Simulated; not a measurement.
**TlGaSe2 (I-III-VI2 or I-V-VI2 ordering on rocksalt lattice): optics runs under varied settings**

Aim: run 4 optics inputs for TlGaSe2 (I-III-VI2 or I-V-VI2 ordering on rocksalt lattice) as typed, and read from each log whether it ends well.

Program: an electronic-structure code. Level of theory: plane waves, PAW; the settings change from run to run, as each input shows. These are calculated values, not measurements.

1 further run of the same task is left out (it didn't finish). Runs told in other sessions of the task aren't counted.

## Step 1: Starting point

Symmetry: P4/mmm, No. 123, tetragonal system. The conventional cell has a = 4.167 Å, b = 4.167 Å, c = 5.592 Å, α = 90.00°, β = 90.00°, γ = 90.00°. Tl (site symmetry 4/mmm) has 6 Se at 2.80 to 2.95 Å in its first shell of neighbours. Around Se (site symmetry 4/mmm) lie 2 Tl at 2.80 Å and 4 Ga at 2.95 Å. Around Ga (site symmetry 4/mmm) lie 6 Se at 2.80 to 2.95 Å. Around Se (site symmetry 4/mmm) lie 2 Ga at 2.80 Å and 4 Tl at 2.95 Å.

Coordinates:

```xyz
4
Lattice="4.1666 0.0000 0.0000 0.0000 4.1666 0.0000 0.0000 0.0000 5.5919" Properties=species:S:1:pos:R:3 pbc="T T T"
Tl    0.0000    0.0000    0.0000
Se    0.0000    0.0000    2.7959
Ga    2.0833    2.0833    2.7959
Se    2.0833    2.0833    0.0000
```

The cell was relaxed beforehand with r2SCAN; those runs aren't shown. No run includes spin-orbit coupling, which matters for Tl.

For scale, an earlier run with the standard settings (PBE, 6×6×4, gaussian width 0.1 eV, scissors 0 eV) gave tallest peak of ε₂: 125.4 at 0.30 eV.

## Step 2: Run 1

input.yaml reads:

```yaml
crystal:
  lattice:
    - [4.1665586268, 0.0, 0.0]
    - [0.0, 4.1665586268, 0.0]
    - [0.0, 0.0, 5.5918678079]
  atoms:
    - { symbol: Tl, position: [0.0, 0.0, 0.0] }
    - { symbol: Se, position: [0.0, 0.0, 0.5] }
    - { symbol: Ga, position: [0.5, 0.5, 0.5] }
    - { symbol: Se, position: [0.5, 0.5, 0.0] }
kpoints:
  mp_grid: { grid: [4, 4, 2] }
hamiltonian:
  xc: pbesol
scf:
  occupations: { method: fermi_dirac, width: 0.02 }
output:
  optics:
    e_range: [0, 15]
    de: 40
    sigma: 0.4
    scissors: 0
    scheme: gaussian
    drude_damping: 0.05
    bands: scf
  write_density: true
  write_potential: true
  elf: true
  volumetric_format: npy
```

Command:

```console
dft run input.yaml --threads 4 --pin off --max-ram 3686MiB --backend cpu --events-out ev --progress --plain --runs-dir out
```

The log of the run, cut to the lines that bear on the results:

```text
Warning: RAYON_NUM_THREADS=4 ignored (pool sized by the plan → 4); use --threads N
[...]
Pseudopotentials: kind: paw
Pseudopotential: Tl, paw, valence charge 13, recommended cutoff 420 eV (normal), Tl.paw
Pseudopotential: Se, paw, valence charge 16, recommended cutoff 420 eV (normal), Se.paw
Pseudopotential: Ga, paw, valence charge 13, recommended cutoff 420 eV (normal), Ga.paw
Functional definition: PBEsol
[...]
Crystal: 4 atoms, lattice volume = 97.076 Å³
Basis set: ecut = 420 eV, 1867 PW (Γ)
Bands: 35, of which v1, the nominal top of the filled ones, is band 29 counted from 1 (28 counted from 0)
Symmetry: 16 space group operations
Space group: P4/mmm (ITA 123), of the structure as read, at distance tolerance 4.6e-5 Å
k-points: 12 of 32
[...]
SCF iter   1: F=—  HF=-25888.287748 eV  |F-HF|=—  |Δ(HF+E_count)|=         —  Δρ=6.21e-3  dr2=3.67e-2  ethr=1.77e-3  ⟨swp⟩=6.8  Hψ=1657  notcnv=0  defer=1
[...]
SCF iter  11: F=-25888.272337 eV  HF=-25888.272337 eV  |F-HF|=3.64e-12  |Δ(HF+E_count)|=  4.00e-11  Δρ=5.04e-8  dr2=2.12e-12  ethr=1.00e-12  ⟨swp⟩=6.9  Hψ=1303  notcnv=0
[...]
SCF converged after 11 iterations
Free energy (F): -25888.272337 eV
[...]
E sigma→0 (E₀):  -25888.272222 eV
Entropy (-TS):   -0.000231 eV (-0.058 meV/atom)
Fermi energy:    9.219069 eV
[...]
--- Band table (eV; the first three rows and the last of 12) ---
[...]
```

It took 13 s on 4 threads of Arm Neoverse V2, shared host; peak memory 0.63 GiB.

**Diagnosis.** The run ended without an error, but left no usable result. The energy step is wider than the whole range. Fix: take a step of about 0.05 eV.

## Step 3: Run 2

input.yaml reads:

```yaml
crystal:
  lattice:
    - [4.1665586268, 0.0, 0.0]
    - [0.0, 4.1665586268, 0.0]
    - [0.0, 0.0, 5.5918678079]
  atoms:
    - { symbol: Tl, position: [0.0, 0.0, 0.0] }
    - { symbol: Se, position: [0.0, 0.0, 0.5] }
    - { symbol: Ga, position: [0.5, 0.5, 0.5] }
    - { symbol: Se, position: [0.5, 0.5, 0.0] }
kpoints:
  mp_grid: { grid: [1, 1, 1] }
hamiltonian:
  xc: lda
scf:
  occupations: { method: fermi_dirac, width: 0.02 }
output:
  optics:
    e_range: [2, 15]
    de: 0.2
    sigma: 0.15
    scissors: 0
    scheme: gaussian
    drude_damping: 0.02
    bands: auto
```

Command:

```console
dft run input.yaml --threads 4 --pin off --max-ram 3686MiB --backend cpu --events-out ev --progress --plain --runs-dir out
```

The log of the run, cut to the lines that bear on the results:

```text
Warning: RAYON_NUM_THREADS=4 ignored (pool sized by the plan → 4); use --threads N
[...]
[... 4 set-up lines as earlier in the session ...]
Functional definition: SPW92
[...]
Crystal: 4 atoms, lattice volume = 97.076 Å³
Basis set: ecut = 420 eV, 1867 PW (Γ)
Bands: 35, of which v1, the nominal top of the filled ones, is band 29 counted from 1 (28 counted from 0)
[... 2 set-up lines as earlier in the session ...]
k-points: 1
[...]
SCF iter   1: F=—  HF=-25620.312065 eV  |F-HF|=—  |Δ(HF+E_count)|=         —  Δρ=2.84e-2  dr2=8.36e-1  ethr=1.77e-3  ⟨swp⟩=6.0  Hψ=138  notcnv=0
[...]
SCF iter  33: F=-25619.979468 eV  HF=-25619.979468 eV  |F-HF|=7.28e-12  |Δ(HF+E_count)|=  3.64e-12  Δρ=6.43e-8  dr2=5.14e-12  ethr=1.00e-12  ⟨swp⟩=7.0  Hψ=149  notcnv=0
[...]
NSCF: frozen V_eff on 1 k-points
[...]
SCF converged after 33 iterations
Free energy (F): -25619.979468 eV
[...]
E sigma→0 (E₀):  -25619.947096 eV
Entropy (-TS):   -0.064743 eV (-16.186 meV/atom)
Fermi energy:    7.098873 eV
[...]
--- Band table (eV) ---
[...]
```

Run time: 6.2 s. Hardware: 4 threads of Arm Neoverse V2, shared host; peak memory 0.71 GiB.

**Diagnosis.** The run ended without an error, but left no usable result. The mesh is a single k point. Fix: use a mesh like that of the sound run.

## Step 4: Run 3

input.yaml, as its differences from that of step 3:

```diff
@@ -11,5 +11,5 @@
 kpoints:
-  mp_grid: { grid: [1, 1, 1] }
+  mp_grid: { grid: [4, 4, 2] }
 hamiltonian:
-  xc: lda
+  xc: pbe
 scf:
@@ -18,8 +18,8 @@
   optics:
-    e_range: [2, 15]
-    de: 0.2
-    sigma: 0.15
+    e_range: [0.5, 20]
+    de: 0.05
+    sigma: 0.25
     scissors: 0
-    scheme: gaussian
-    drude_damping: 0.02
-    bands: auto
+    scheme: fermi_dirac
+    drude_damping: 0.05
+    bands: scf
```

Command:

```console
dft run input.yaml --threads 4 --pin off --max-ram 3686MiB --backend cpu --events-out ev --progress --plain --runs-dir out
```

The log of the run:

```text
Warning: RAYON_NUM_THREADS=4 ignored (pool sized by the plan → 4); use --threads N
Engine: dft, aarch64-unknown-linux-gnu
[... 4 set-up lines as earlier in the session ...]
Functional definition: PBE
  parameter kappa = 0.804
  parameter beta = 0.06672455060314922
  exchange = pbe_x(kappa = kappa, mu = beta*pi^2/3)
  correlation = pbe_c(beta = beta)
Crystal: 4 atoms, lattice volume = 97.076 Å³
Basis set: ecut = 420 eV, 1867 PW (Γ)
Bands: 35, of which v1, the nominal top of the filled ones, is band 29 counted from 1 (28 counted from 0)
[... 2 set-up lines as earlier in the session ...]
k-points: 12 of 32
Non-local potential: Tl, projectors of the file, l = 0: 2, l = 1: 2, l = 2: 2, l = 3: 1
Non-local potential: Se, projectors of the file, l = 0: 2, l = 1: 2, l = 2: 3, l = 3: 1
Non-local potential: Ga, projectors of the file, l = 0: 2, l = 1: 2, l = 2: 3, l = 3: 1
PAW form: soft (Blöchl's): semilocal exchange-correlation on the pseudo side does not see the compensation charge
PAW one-centre angular grid: Tl, 590 points (default); XC on 64 Gauss nodes
PAW one-centre angular grid: Se, 590 points (default); XC on 64 Gauss nodes
PAW one-centre angular grid: Ga, 590 points (default); XC on 64 Gauss nodes
Initial density: superposition of atomic densities (neutral atoms: chi_scale 0, normalization atom), corrected by the library's trained network
Initial wavefunctions: pseudopotential atomic-orbital guess
Functional: x = pbe(κ = 0.804, μ = 0.2195149727645171), c = pbe(β = 0.06672455060314922)
SCF iter   1: F=—  HF=-26166.299767 eV  |F-HF|=—  |Δ(HF+E_count)|=         —  Δρ=6.41e-3  dr2=4.44e-2  ethr=1.77e-3  ⟨swp⟩=6.8  Hψ=1648  notcnv=0  defer=1
preconditioner: auto → Resta (q_TF=auto, 2.504 Å⁻¹)  ε∞=4.1  [insulator: Δε(μ)=0.173 eV  Ē_g=13.253 eV  σ=0.020 eV  W_gap=0.97  n_scr=28 (ndim 8)  ℏωp=23.2 eV  f_vac=0.016  D(μ)=0.12/eV (n_scr^D=0)  ε∞_Penn≈4.1]
SCF iter   2: F=—  HF=-26166.287855 eV  |F-HF|=—  |Δ(HF+E_count)|=   1.19e-2  Δρ=3.40e-3  dr2=1.20e-2  ethr=7.66e-5  ⟨swp⟩=2.0  Hψ=587  notcnv=0  defer=13
SCF iter   3: F=—  HF=-26166.283991 eV  |F-HF|=—  |Δ(HF+E_count)|=   3.86e-3  Δρ=5.01e-4  dr2=4.23e-4  ethr=2.07e-5  ⟨swp⟩=2.0  Hψ=778  notcnv=0  defer=13
SCF iter   4: F=—  HF=-26166.283581 eV  |F-HF|=—  |Δ(HF+E_count)|=   4.09e-4  Δρ=2.60e-4  dr2=4.88e-5  ethr=7.30e-7  ⟨swp⟩=2.0  Hψ=775  notcnv=0  defer=13
SCF iter   5: F=—  HF=-26166.283609 eV  |F-HF|=—  |Δ(HF+E_count)|=   2.80e-5  Δρ=5.75e-5  dr2=3.74e-6  ethr=8.41e-8  ⟨swp⟩=2.0  Hψ=753  notcnv=0  defer=13
SCF iter   6: F=—  HF=-26166.283626 eV  |F-HF|=—  |Δ(HF+E_count)|=   1.61e-5  Δρ=3.46e-5  dr2=8.88e-7  ethr=6.45e-9  ⟨swp⟩=2.0  Hψ=757  notcnv=0  defer=13
SCF iter   7: F=—  HF=-26166.283625 eV  |F-HF|=—  |Δ(HF+E_count)|=   9.86e-8  Δρ=9.48e-6  dr2=8.43e-8  ethr=1.53e-9  ⟨swp⟩=2.1  Hψ=721  notcnv=0  defer=13
SCF iter   8: F=—  HF=-26166.283625 eV  |F-HF|=—  |Δ(HF+E_count)|=   4.77e-8  Δρ=4.07e-6  dr2=1.61e-8  ethr=1.45e-10  ⟨swp⟩=2.0  Hψ=749  notcnv=0  defer=13
SCF iter   9: F=—  HF=-26166.283625 eV  |F-HF|=—  |Δ(HF+E_count)|=   5.80e-9  Δρ=1.23e-6  dr2=1.66e-9  ethr=2.77e-11  ⟨swp⟩=2.0  Hψ=756  notcnv=0  defer=13
SCF iter  10: F=—  HF=-26166.283625 eV  |F-HF|=—  |Δ(HF+E_count)|=   1.31e-9  Δρ=3.26e-7  dr2=1.15e-10  ethr=2.87e-12  ⟨swp⟩=2.0  Hψ=736  notcnv=0  defer=13
SCF iter  11: F=—  HF=-26166.283625 eV  |F-HF|=—  |Δ(HF+E_count)|=  1.82e-10  Δρ=1.15e-7  dr2=1.41e-11  ethr=1.00e-12  ⟨swp⟩=2.0  Hψ=461  notcnv=0  defer=13
SCF iter  12: F=-26166.283625 eV  HF=-26166.283625 eV  |F-HF|=1.46e-11  |Δ(HF+E_count)|=  2.18e-11  Δρ=2.81e-8  dr2=8.83e-13  ethr=1.00e-12  ⟨swp⟩=7.0  Hψ=1166  notcnv=0
SCF 1 converged in 12 iterations: F = -26166.283625 eV  dr2 = 8.83e-13
Optics k sum: 0 of 12 k-points
[...]
SCF converged after 12 iterations
Free energy (F): -26166.283625 eV
Harris-Foulkes:  -26166.283625 eV  (|F-HF|=1.46e-11)
Internal energy: -26166.283297 eV  (E = F + TS)
E sigma→0 (E₀):  -26166.283461 eV
Entropy (-TS):   -0.000329 eV (-0.082 meV/atom)
Fermi energy:    9.370635 eV
--- Per-component energies (eV) ---
  E_band       = -787.053169
  E_kinetic    = 686.708273
  E_local      = -7521.933040  (includes V_loc(G=0)·N_el)
  E_nonlocal   = -450.228008
  E_hartree    = 3569.911442
  E_xc         = -507.417335
  E_vxc        = -395.285202  (∫ρ·V_xc dr)
  E_paw        = -15975.765696  (= ΣΔE_a)
  E_vpaw       = -246.136788  (= ΣTr[D̂ρ^β])
  E_aug_tail   = -0.001275  (compensation charges beyond the density's cutoff)
  E_ewald      = -5967.557659
  E_smearing   = -0.000329  (= −TS)
  E_closure    = -0.000000  (closes the sum)
  Σ components = -26166.283625   (vs F -26166.283625, Δ=0.00e0)
--- Band table (eV; the first three rows and the last of 12) ---
  k-point 0: bands = ["-38.6208", "-38.5817", "-38.5817", "-38.5320", "-38.4980", "-38.4980", "-38.4730", "-38.4720", "-38.4009", "-38.3986", "-5.9733", "-5.8989", "-5.8951", "-5.8752", "-5.8752", "-4.8461", "-3.9704", "-2.1833", "-2.1474", "-2.1474", "-2.1256", "-1.4240", "3.8039", "4.4160", "5.7190", "5.8663", "5.8663", "7.0211", "7.6305", "7.6305", "13.0952", "14.9821", "14.9821", "16.1831", "16.1831"]
  k-point 1: bands = ["-38.6207", "-38.5817", "-38.5817", "-38.5320", "-38.4980", "-38.4980", "-38.4730", "-38.4720", "-38.4009", "-38.3986", "-5.9302", "-5.8988", "-5.8951", "-5.8759", "-5.8759", "-4.3516", "-4.0938", "-2.3196", "-2.1829", "-2.1595", "-2.1595", "-2.1255", "3.3824", "3.5158", "6.6363", "6.6363", "6.7622", "6.7622", "8.8237", "9.2045", "12.7071", "13.4884", "13.7588", "14.5849", "14.6299"]
  k-point 2: bands = ["-38.6208", "-38.5817", "-38.5817", "-38.5320", "-38.4980", "-38.4980", "-38.4731", "-38.4720", "-38.4009", "-38.3986", "-5.9597", "-5.9009", "-5.8941", "-5.8778", "-5.8749", "-4.5832", "-3.8801", "-2.1902", "-2.1773", "-2.1506", "-2.1450", "-1.5924", "3.1490", "4.1989", "4.2361", "6.4018", "6.5309", "7.4335", "7.8820", "9.2386", "12.6447", "13.1108", "13.7634", "14.9088", "14.9639"]
  k-point 11: bands = ["-38.6206", "-38.5817", "-38.5817", "-38.5319", "-38.4980", "-38.4980", "-38.4731", "-38.4718", "-38.4010", "-38.3984", "-5.9760", "-5.8976", "-5.8801", "-5.8801", "-5.8782", "-4.1207", "-3.4391", "-2.4047", "-2.2032", "-2.2032", "-2.0002", "-1.3312", "2.8177", "3.1904", "4.9063", "4.9063", "5.0756", "5.0756", "9.4448", "10.0152", "12.1776", "13.2280", "15.0214", "15.0214", "15.0559"]
```

It took 17 s on 4 threads of Arm Neoverse V2, shared host; peak memory 0.68 GiB.

optics.tsv begins:

```
# eps2_relative_error = 0.0104
# drude_weight_relative_error = 0.0500
# drude_damping_ev = 5e-2
# drude_plasma_energy_squared_ev2(xx yy zz xy xz yz) = 25.669089 25.669089 52.726527 -0.000000 0.000000 0.000000
# drude_plasma_energy_ev(xx yy zz) = 5.066467 5.066467 7.261303
# f_sum_n_eff(xx yy zz) = 14.332352 14.332352 15.084173 of n_electrons = 58.000000
# n_bands = 35
# valid_up_to_ev = 1.688886
```

The dielectric function from optics.tsv (yy equals xx), one row in 2, cut at 1.6 eV, above which the bands summed leave lines out:

```tsv
E (eV)	ε₂ xx	ε₂ zz	ε₁ xx	ε₁ zz
0.50	40.91	40.73	-79.55	-189.36
0.60	34.46	30.51	-55.84	-130.35
0.70	28.57	23.67	-42.25	-94.94
0.80	23.14	18.55	-33.09	-71.53
0.90	18.44	14.68	-26.01	-54.81
1.00	14.68	11.88	-20.04	-42.12
1.10	11.92	10.03	-14.84	-32.11
1.20	10.09	9.05	-10.29	-23.99
1.30	9.08	8.83	-6.36	-17.34
1.40	8.74	9.30	-3.04	-11.92
1.50	8.93	10.34	-0.31	-7.57
1.60	9.53	11.83	1.83	-4.25
```

[end of part 1 of 2]
